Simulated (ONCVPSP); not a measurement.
# An ONCV potential for Te, from input to tests

Do these settings give a usable potential? It is generated, then checked for transferability, scattering, ghosts and hardness.

Method: ONCVPSP 4.0.1.1 (patched build), PBE, scalar-relativistic.

**1. Settings**

The settings as typed:

```json
{
 "element": "tellurium (Te, Z = 52)",
 "type": "optimised norm-conserving Vanderbilt (ONCV)",
 "frozen core": "[Ar] 3d10",
 "valence charge": "24",
 "reference configuration": "4s2 4p6 4d10 5s2 5p4",
 "partial waves": "4s+5s: rc 1.10 bohr, ncon 5, nbas 8, qcut 9 1/bohr, 2 projectors; 4p+5p: rc 1.35 bohr, ncon 3, nbas 8, qcut 12.1 1/bohr, 2 projectors; 4d: rc 1.50 bohr, ncon 3, nbas 7, qcut 8.2 1/bohr, 2 projectors, debl 3.4 Ha",
 "local potential": "polynomial inside 0.85 bohr (lpopt 2, dvloc0 6 Ha)",
 "core correction": "polynomial model core, fcfact 0.5"
}
```

An earlier all-electron run gives the scale for the radii.

All-electron outer shells of the reference configuration (PBE, scalar-relativistic, ld1.x):

```tsv
shell	level (eV)	outermost node (bohr)	outermost maximum (bohr)
3p	-803.91	0.13	0.29
3d	-560.05	–	0.24
4s	-164.39	0.38	0.70
4p	-114.41	0.38	0.74
4d	-41.65	0.36	0.81
5s	-15.11	0.91	1.80
5p	-5.95	1.00	2.17
```

**2. Generation**

File Te.dat:

```
# ATOM AND REFERENCE CONFIGURATION
# atsym  z   nc   nv     iexc    psfile
  Te 52.00    6    5        4      upf
#
#   n    l    f
    1    0    2.00
    2    0    2.00
    2    1    6.00
    3    0    2.00
    3    1    6.00
    3    2   10.00
    4    0    2.00
    4    1    6.00
    4    2   10.00
    5    0    2.00
    5    1    4.00
#
# PSEUDOPOTENTIAL AND OPTIMIZATION
# lmax
    2
#
#   l,   rc,      ep,       ncon, nbas, qcut
    0    1.10    0.00    5    8    9.00
    1    1.35    0.00    3    8   12.10
    2    1.50    0.00    3    7    8.20
#
# LOCAL POTENTIAL
# lloc, lpopt,  rc(5),   dvloc0
    4    2    0.85    6.00
#
# VANDERBILT-KLEINMAN-BYLANDER PROJECTORs
# l, nproj, debl
    0    2    3.70
    1    2    2.20
    2    2    3.40
#
# MODEL CORE CHARGE
# icmod, fcfact, rcfact
    1    0.50    0.00
#
# LOG DERIVATIVE ANALYSIS
# epsh1, epsh2, depsh
   -8.00    5.00    0.04
#
# OUTPUT GRID
# rlmax, drl
    6.00    0.01
#
# TEST CONFIGURATIONS
# ncnf
    4
# nvcnf
#   n    l    f
    5
    4    0    2.00
    4    1    6.00
    4    2   10.00
    5    0    2.00
    5    1    3.00
#
    5
    4    0    2.00
    4    1    6.00
    4    2   10.00
    5    0    2.00
    5    1    2.00
#
    5
    4    0    2.00
    4    1    6.00
    4    2   10.00
    5    0    2.00
    5    1    1.00
#
    5
    4    0    1.00
    4    1    6.00
    4    2   10.00
    5    0    2.00
    5    1    4.00
#
```

Started as:

```console
$ oncvpsp.x < Te.dat > Te.out
```

What the program wrote to Te.out (without the consistency checks and plot data):

```text
ONCVPSP  (Optimized Norm-Conservinng Vanderbilt PSeudopotential)
scalar-relativistic version 4.0.1.1, modified

#   n    l    f        energy (Ha)
    1    0    2.00    -1.1623554E+03
    2    0    2.00    -1.7824669E+02
    2    1    6.00    -1.6000618E+02
    3    0    2.00    -3.5471808E+01
    3    1    6.00    -2.9543182E+01
    3    2   10.00    -2.0581524E+01
    4    0    2.00    -6.0411404E+00
    4    1    6.00    -4.2044566E+00
    4    2   10.00    -1.5307180E+00
    5    0    2.00    -5.5523108E-01
    5    1    4.00    -2.1877984E-01

Reference configufation results
  iterations    25
  all-electron total energy (Ha)   -6.79448158D+03

Begin loop to  construct optimized pseudo wave functions
and semi-local pseudopoentials for all angular momenta

Calculating optimized projector #   1

 for l=   0

    Fraction of norm inside rc  0.901356
    Optimizing pswf for qcut=   9.01 a_B^-1,  ecut=  40.61 Ha
    Residual kinetic energy error=  5.34D-03 Ha

    Energy error per electron        Cutoff
         Ha          eV             Ha
         0.01000     0.27211       37.69
         0.00100     0.02721      109.45
         0.00010     0.00272      138.40
         0.00001     0.00027      155.65

Calculating optimized projector #   2

 for l=   0

    Fraction of norm inside rc  0.060838
    Optimizing pswf for qcut=   9.01 a_B^-1,  ecut=  40.61 Ha
    Residual kinetic energy error=  1.98D-03 Ha

    Energy error per electron        Cutoff
         Ha          eV             Ha
         0.01000     0.27211       33.10
         0.00100     0.02721       44.65
         0.00010     0.00272      120.48
         0.00001     0.00027      150.95

Calculating optimized projector #   1

 for l=   1

    Fraction of norm inside rc  0.951861
    Optimizing pswf for qcut=  12.11 a_B^-1,  ecut=  73.35 Ha
    Residual kinetic energy error=  2.27D-08 Ha

    Energy error per electron        Cutoff
         Ha          eV             Ha
         0.01000     0.27211       21.31
         0.00100     0.02721       27.68
         0.00010     0.00272       48.25
         0.00001     0.00027       56.86

Calculating optimized projector #   2

 for l=   1

    Fraction of norm inside rc  0.055647
    Optimizing pswf for qcut=  12.11 a_B^-1,  ecut=  73.35 Ha
    Residual kinetic energy error=  9.44D-09 Ha

    Energy error per electron        Cutoff
         Ha          eV             Ha
         0.01000     0.27211       17.23
         0.00100     0.02721       22.97
         0.00010     0.00272       43.21
         0.00001     0.00027       54.30

   Wellstate for l =  2  n =  6
     eigenvalue =   1.8693
     asymptotic potential =   2.3693
     half-point radius =  3.5121

Calculating optimized projector #   1

 for l=   2

    Fraction of norm inside rc  0.903182
    Optimizing pswf for qcut=   8.21 a_B^-1,  ecut=  33.67 Ha
    Residual kinetic energy error=  3.31D-04 Ha

    Energy error per electron        Cutoff
         Ha          eV             Ha
         0.01000     0.27211       26.75
         0.00100     0.02721       31.29
         0.00010     0.00272       66.94

Calculating optimized projector #   2

 for l=   2

    Fraction of norm inside rc  0.080206
    Optimizing pswf for qcut=   8.21 a_B^-1,  ecut=  33.67 Ha
    Residual kinetic energy error=  5.27D-04 Ha

    Energy error per electron        Cutoff
         Ha          eV             Ha
         0.01000     0.27211       26.20
         0.00100     0.02721       32.14
         0.00010     0.00272       54.06
         0.00001     0.00027      110.93

Construct Vanderbilt / Kleinmman-Bylander projectors

B matrix Hermiticity error, ll=   0
   1   2    1.3069E-03

  Orthonormal projector coefficients  1.6861E+01  3.4724E+00

B matrix Hermiticity error, ll=   1
   1   2    6.4154E-04

  Orthonormal projector coefficients  9.3705E+00  1.4105E+00

B matrix Hermiticity error, ll=   2
   1   2   -4.8876E-04

  Orthonormal projector coefficients -2.4232E+00 -1.4721E+00

Model core correction analysis
  based on d2Exc/dn_idn_j

d2excae - all-electron derivatives

   -3.656767D-02   -3.354501D-02   -2.630211D-02   -2.652342D-03
   -1.532564D-03
   -3.355875D-02   -3.183813D-02   -2.619661D-02   -2.605135D-03
   -1.343149D-03
   -2.640187D-02   -2.632126D-02   -2.421792D-02   -2.968530D-03
   -1.110876D-03
   -3.080559D-03   -3.313713D-03   -4.231613D-03   -2.164179D-03
   -6.045764D-04
   -1.762463D-03   -1.732929D-03   -1.857404D-03   -8.990118D-04
   -2.846536D-04

d2excps - pseudofunction derivatives with no core correction

   -4.180635D-02   -3.847237D-02   -2.702481D-02   -3.455280D-03
   -2.010208D-03
   -3.848617D-02   -3.602578D-02   -2.674032D-02   -3.506066D-03
   -1.842463D-03
   -2.712465D-02   -2.686500D-02   -2.611244D-02   -3.001676D-03
   -1.084200D-03
   -3.883516D-03   -4.214684D-03   -4.264769D-03   -2.157971D-03
   -6.272196D-04
   -2.240116D-03   -2.232260D-03   -1.830747D-03   -9.216573D-04
   -3.046694D-04

rms 2nd derivative error    2.026192E-03

Polynomial model core charge

d2excps - pseudofunction derivatives with core correction

   -3.619011D-02   -3.312893D-02   -2.584902D-02   -2.632925D-03
   -1.509075D-03
   -3.314270D-02   -3.098540D-02   -2.562912D-02   -2.724525D-03
   -1.370045D-03
   -2.594873D-02   -2.575371D-02   -2.599823D-02   -2.792658D-03
   -9.638144D-04
   -3.061080D-03   -3.433050D-03   -4.055678D-03   -2.046183D-03
   -5.577625D-04
   -1.738936D-03   -1.759788D-03   -1.710319D-03   -8.521833D-04
   -2.621206D-04

rms 2nd derivative error    4.731161E-04

Pseudoatom total energy -265.132035

Diagnostic tests using Vanderbilt-Kleinman-Bylander pseudopotentials
  1 or more projectors used as specified by nproj input data

   l    rcore       rmatch      e in        delta e   norm test  slope test

   0   1.1061986   1.1397852  -6.0411404   0.0000808   1.0002575   1.0002726
   0   1.1061986   1.1397852  -0.5552311   0.0000528   1.0001862   1.0001034

   1   1.3557027   1.3968647  -4.2044566   0.0000109   1.0002330   1.0002306
   1   1.3557027   1.3968647  -0.2187798   0.0000178   1.0000986   1.0000652

   2   1.5008252   1.5463935  -1.5307180  -0.0001231   1.0001285   1.0000971
   2   1.5008252   1.5463935   1.8692820  -0.0000781   1.0003555   1.0003555

 Testing for bound ghosts
   n   l    E NL Schr. Eq   E Basis Diag.   E Cutoff

   1   0       -6.041060       -6.041055    215.66
   2   0       -0.555178       -0.430220    215.66

   2   1       -4.204446       -4.204437    165.89
   3   1       -0.218762       -0.125633    165.89

   3   2       -1.530841       -1.530666    115.27

 Testing for highly-localized positive-energy ghosts
       l    <radius>/rc     E Basis Diag.   E Cutoff

Test configuration 0

   n   l     f        eae           eps        diff
   1   0  2.0000-1162.35542702
   2   0  2.0000 -178.24669001
   2   1  6.0000 -160.00617970
   3   0  2.0000  -35.47180848
   3   1  6.0000  -29.54318162
   3   2 10.0000  -20.58152409
   4   0  2.0000   -6.04114043   -6.04105963    8.08D-05
   4   1  6.0000   -4.20445660   -4.20444569    1.09D-05
   4   2 10.0000   -1.53071796   -1.53084106   -1.23D-04
   5   0  2.0000   -0.55523108   -0.55517824    5.28D-05
   5   1  4.0000   -0.21877984   -0.21876207    1.78D-05

    Total energies and differences
      AE_ref= -6.79448158D+03  AE_tst= -6.79448158D+03  dif=  0.00D+00
      PS_ref= -2.65132035D+02  PS_tst= -2.65132035D+02  dif= -1.25D-12
      PSP excitation error=  1.25D-12

Test configuration 1

   n   l     f        eae           eps        diff
   1   0  2.0000-1162.69189848
   2   0  2.0000 -178.58157394
   2   1  6.0000 -160.34125294
   3   0  2.0000  -35.80595409
   3   1  6.0000  -29.87734254
   3   2 10.0000  -20.91568308
   4   0  2.0000   -6.37386034   -6.37407858   -2.18D-04
   4   1  6.0000   -4.53702394   -4.53729309   -2.69D-04
   4   2 10.0000   -1.86233163   -1.86242888   -9.73D-05
   5   0  2.0000   -0.86152193   -0.86147870    4.32D-05
   5   1  3.0000   -0.50283714   -0.50282468    1.25D-05

    Total energies and differences
      AE_ref= -6.79448158D+03  AE_tst= -6.79412405D+03  dif=  3.58D-01
      PS_ref= -2.65132035D+02  PS_tst= -2.64774428D+02  dif=  3.58D-01
      PSP excitation error= -7.58D-05

Test configuration 2

   n   l     f        eae           eps        diff
   1   0  2.0000-1163.08063762
   2   0  2.0000 -178.96723614
   2   1  6.0000 -160.72726474
   3   0  2.0000  -36.19016583
   3   1  6.0000  -30.26158127
   3   2 10.0000  -21.29992836
   4   0  2.0000   -6.75512185   -6.75592773   -8.06D-04
   4   1  6.0000   -4.91791573   -4.91873786   -8.22D-04
   4   2 10.0000   -2.24124864   -2.24131159   -6.30D-05
   5   0  2.0000   -1.20225398   -1.20226535   -1.14D-05
   5   1  2.0000   -0.81967105   -0.81970145   -3.04D-05

    Total energies and differences
      AE_ref= -6.79448158D+03  AE_tst= -6.79346532D+03  dif=  1.02D+00
      PS_ref= -2.65132035D+02  PS_tst= -2.64115518D+02  dif=  1.02D+00
      PSP excitation error= -2.53D-04

Test configuration 3

   n   l     f        eae           eps        diff
   1   0  2.0000-1163.51337061
   2   0  2.0000 -179.39520717
   2   1  6.0000 -161.15576470
   3   0  2.0000  -36.61586663
   3   1  6.0000  -30.68732196
   3   2 10.0000  -21.72568818
   4   0  2.0000   -7.17609758   -7.17783401   -1.74D-03
   4   1  6.0000   -5.33824560   -5.33994722   -1.70D-03
   4   2 10.0000   -2.65840698   -2.65844668   -3.97D-05
   5   0  2.0000   -1.56894548   -1.56909238   -1.47D-04
   5   1  1.0000   -1.16154976   -1.16169412   -1.44D-04

    Total energies and differences
      AE_ref= -6.79448158D+03  AE_tst= -6.79247682D+03  dif=  2.00D+00
      PS_ref= -2.65132035D+02  PS_tst= -2.63126684D+02  dif=  2.01D+00
      PSP excitation error= -5.93D-04

Test configuration 4

   n   l     f        eae           eps        diff
   1   0  2.0000-1163.20531954
   2   0  2.0000 -179.05069941
   2   1  6.0000 -160.81290447
   3   0  2.0000  -36.25806680
   3   1  6.0000  -30.32948507
   3   2 10.0000  -21.36840957
   4   0  1.0000   -6.71883204   -6.72849690   -9.66D-03
   4   1  6.0000   -4.86402712   -4.87512210   -1.11D-02
   4   2 10.0000   -2.14724643   -2.13939827    7.85D-03
   5   0  2.0000   -0.94674704   -0.94719524   -4.48D-04
   5   1  4.0000   -0.55846960   -0.55885267   -3.83D-04

    Total energies and differences
      AE_ref= -6.79448158D+03  AE_tst= -6.78811080D+03  dif=  6.37D+00
      PS_ref= -2.65132035D+02  PS_tst= -2.58753651D+02  dif=  6.38D+00
      PSP excitation error= -7.61D-03
```

Run time: 5.8 s. Hardware: 1 thread of Neoverse-N1, shared host.

All-electron and pseudo partial waves u(r) = r·R(r), from the program's wave files:

```
r (bohr)    4p AE   4p PS
   0.075   0.4309  0.0328
   0.150  -0.2809  0.1272
   0.225  -0.7025  0.2730
   0.300  -0.5328  0.4540
   0.375  -0.0625  0.6502
   0.450   0.4427  0.8402
   0.525   0.8472  1.0037
   0.600   1.1123  1.1256
   0.675   1.2449  1.1961
   0.750   1.2743  1.2138
   0.825   1.2316  1.1831
   0.900   1.1446  1.1138
   0.975   1.0340  1.0180
   1.050   0.9146  0.9079
   1.125   0.7962  0.7940
   1.200   0.6846  0.6841
   1.275   0.5828  0.5827
   1.350   0.4923  0.4921
   1.425   0.4132  0.4131
   1.500   0.3449  0.3448
   1.575   0.2867  0.2866
   1.650   0.2375  0.2374
   1.725   0.1961  0.1960
   1.800   0.1615  0.1615
   1.875   0.1327  0.1327
   1.950   0.1088  0.1088
```

Densities times 4π (e/bohr³); a dash where the program caps the true core:

| r (bohr) | pseudo valence | true core | model core |
| --- | --- | --- | --- |
| 0.075 | 2.895 | – | 687.2 |
| 0.225 | 14.51 | – | 553.1 |
| 0.375 | 33.25 | 303.3 | 237.4 |
| 0.525 | 47.92 | 41.33 | 41.31 |
| 0.675 | 48.47 | 4.692 | 4.692 |
| 0.825 | 36.41 | 0.5065 | 0.5065 |
| 0.975 | 21.93 | 0.05429 | 0.05429 |
| 1.125 | 11.55 | 0.005973 | 0.005973 |
| 1.275 | 5.911 | 0.0006768 | 0.0006768 |
| 1.425 | 3.332 | 7.852e-05 | 7.852e-05 |
| 1.575 | 2.155 | 9.23e-06 | 9.23e-06 |
| 1.725 | 1.527 | 1.146e-06 | 1.146e-06 |
| 1.875 | 1.147 | 1e-07 | 1e-07 |

**3. The configuration tests of the same run**

Energies count from the reference configuration 4s2 4p6 4d10 5s2 5p4; the error is all-electron less pseudo.

```csv
valence configuration,charge,ΔE all-electron (eV),error AE − PS (meV)
4s2 4p6 4d10 5s2 5p3,+1,9.729,-2.1
4s2 4p6 4d10 5s2 5p2,+2,27.654,-6.9
4s2 4p6 4d10 5s2 5p1,+3,54.552,-16
4s1 4p6 4d10 5s2 5p4,+1,173.358,-207
```

**4. Does it scatter like the atom?**

Taken from the files of the generation run. The phase is arctan(r·R′/R) of the radial function R, unwrapped, with energies in Ha. A pole is an energy at which the radial function vanishes at the test radius. The pseudo phase is shifted by a multiple of π to meet the all-electron one at the reference energy. Levels narrower than the energy grid can be missing from the poles. The last column is the largest difference on the grid between −0.5 and +0.5 Ha.

| channel | radius (bohr) | reference (Ha) | poles AE | poles PS | window around the reference with phases within 0.05 rad (Ha) | largest difference near zero (rad) |
| --- | --- | --- | --- | --- | --- | --- |
| s | 1.12 | -0.56 | -4.37 | -4.37 | the whole range | 0.000 |
| p | 1.37 | -0.22 | -3.61 | -3.61 | the whole range | 0.000 |
| d | 1.52 | -1.53 | -0.91 | -0.91 | the whole range | 0.000 |

Phases (rad) along the scan:

```csv
E (Ha),s AE,s PS,p AE,p PS
-7.96,0.212,0.212,1.267,1.268
-7.24,-0.623,-0.623,1.223,1.223
-6.52,-1.137,-1.137,1.147,1.147
-5.80,-1.368,-1.368,0.977,0.978
-5.08,-1.492,-1.492,0.274,0.274
-4.36,-1.572,-1.572,-1.215,-1.215
-3.64,-1.631,-1.631,-1.563,-1.563
-2.92,-1.679,-1.679,-1.694,-1.694
-2.20,-1.724,-1.724,-1.781,-1.781
-1.48,-1.768,-1.768,-1.863,-1.863
-0.76,-1.816,-1.816,-1.963,-1.963
-0.04,-1.870,-1.870,-2.108,-2.108
0.68,-1.938,-1.938,-2.362,-2.362
1.40,-2.028,-2.028,-2.852,-2.850
2.12,-2.156,-2.157,-3.546,-3.543
2.84,-2.355,-2.356,-4.028,-4.024
3.56,-2.674,-2.676,-4.274,-4.270
4.28,-3.140,-3.145,-4.410,-4.406
5.00,-3.618,-3.624,-4.495,-4.491
```

**5. Plane-wave cutoff and ghosts**

Read off the output, the cutoffs (Ha) at which the residual kinetic energy of the hardest occupied pseudo-wave falls to 1 and 0.1 mHa per electron: 109 Ha and 138 Ha.

The program's own ghost test: no bound ghost flagged; no localised positive-energy state flagged.

Cutoff (Ha) at which the first wave of each channel reaches a given error (Ha per electron):

```
  error      s     p     d
1.0e-02   37.7  21.3  26.7
3.2e-03   56.0  23.7  29.1
1.0e-03  109.4  27.7  31.3
3.2e-04  127.1  42.1  35.0
1.0e-04  138.4  48.3  66.9
3.2e-05  147.4  52.9  97.5
```

**6. Summary of results**

```
                                                quantity                               value
  cutoffs for 1 and 0.1 mHa per electron, occupied waves                   109 Ha and 138 Ha
                                            bound ghosts                          none found
                                          GHOST(+) flags                  none at low energy
                            largest test error (AE − PS)  -207 meV, for 4s1 4p6 4d10 5s2 5p4
largest phase difference near zero energy, channels read                           0.000 rad
 rms error of d²Exc/dn², without and with the model core                   2.03 and 0.47 mHa
```

The worst unpolarised test, 4s1 4p6 4d10 5s2 5p4, is off by 207 meV on 173.4 eV; by total energies transferability rates as fair for so large an energy. That test lies far up in energy; among those under 40 eV, nearer to bonding, the largest error is 6.9 meV. By its cutoff, 109 Ha for the looser tolerance, it is very hard. At the looser tolerance the 4s wave is the slowest; 5s needs 45 Ha. The program's ghost test flags no bound state. Near zero energy the phases of the channels with partial waves agree within 0.001 rad.
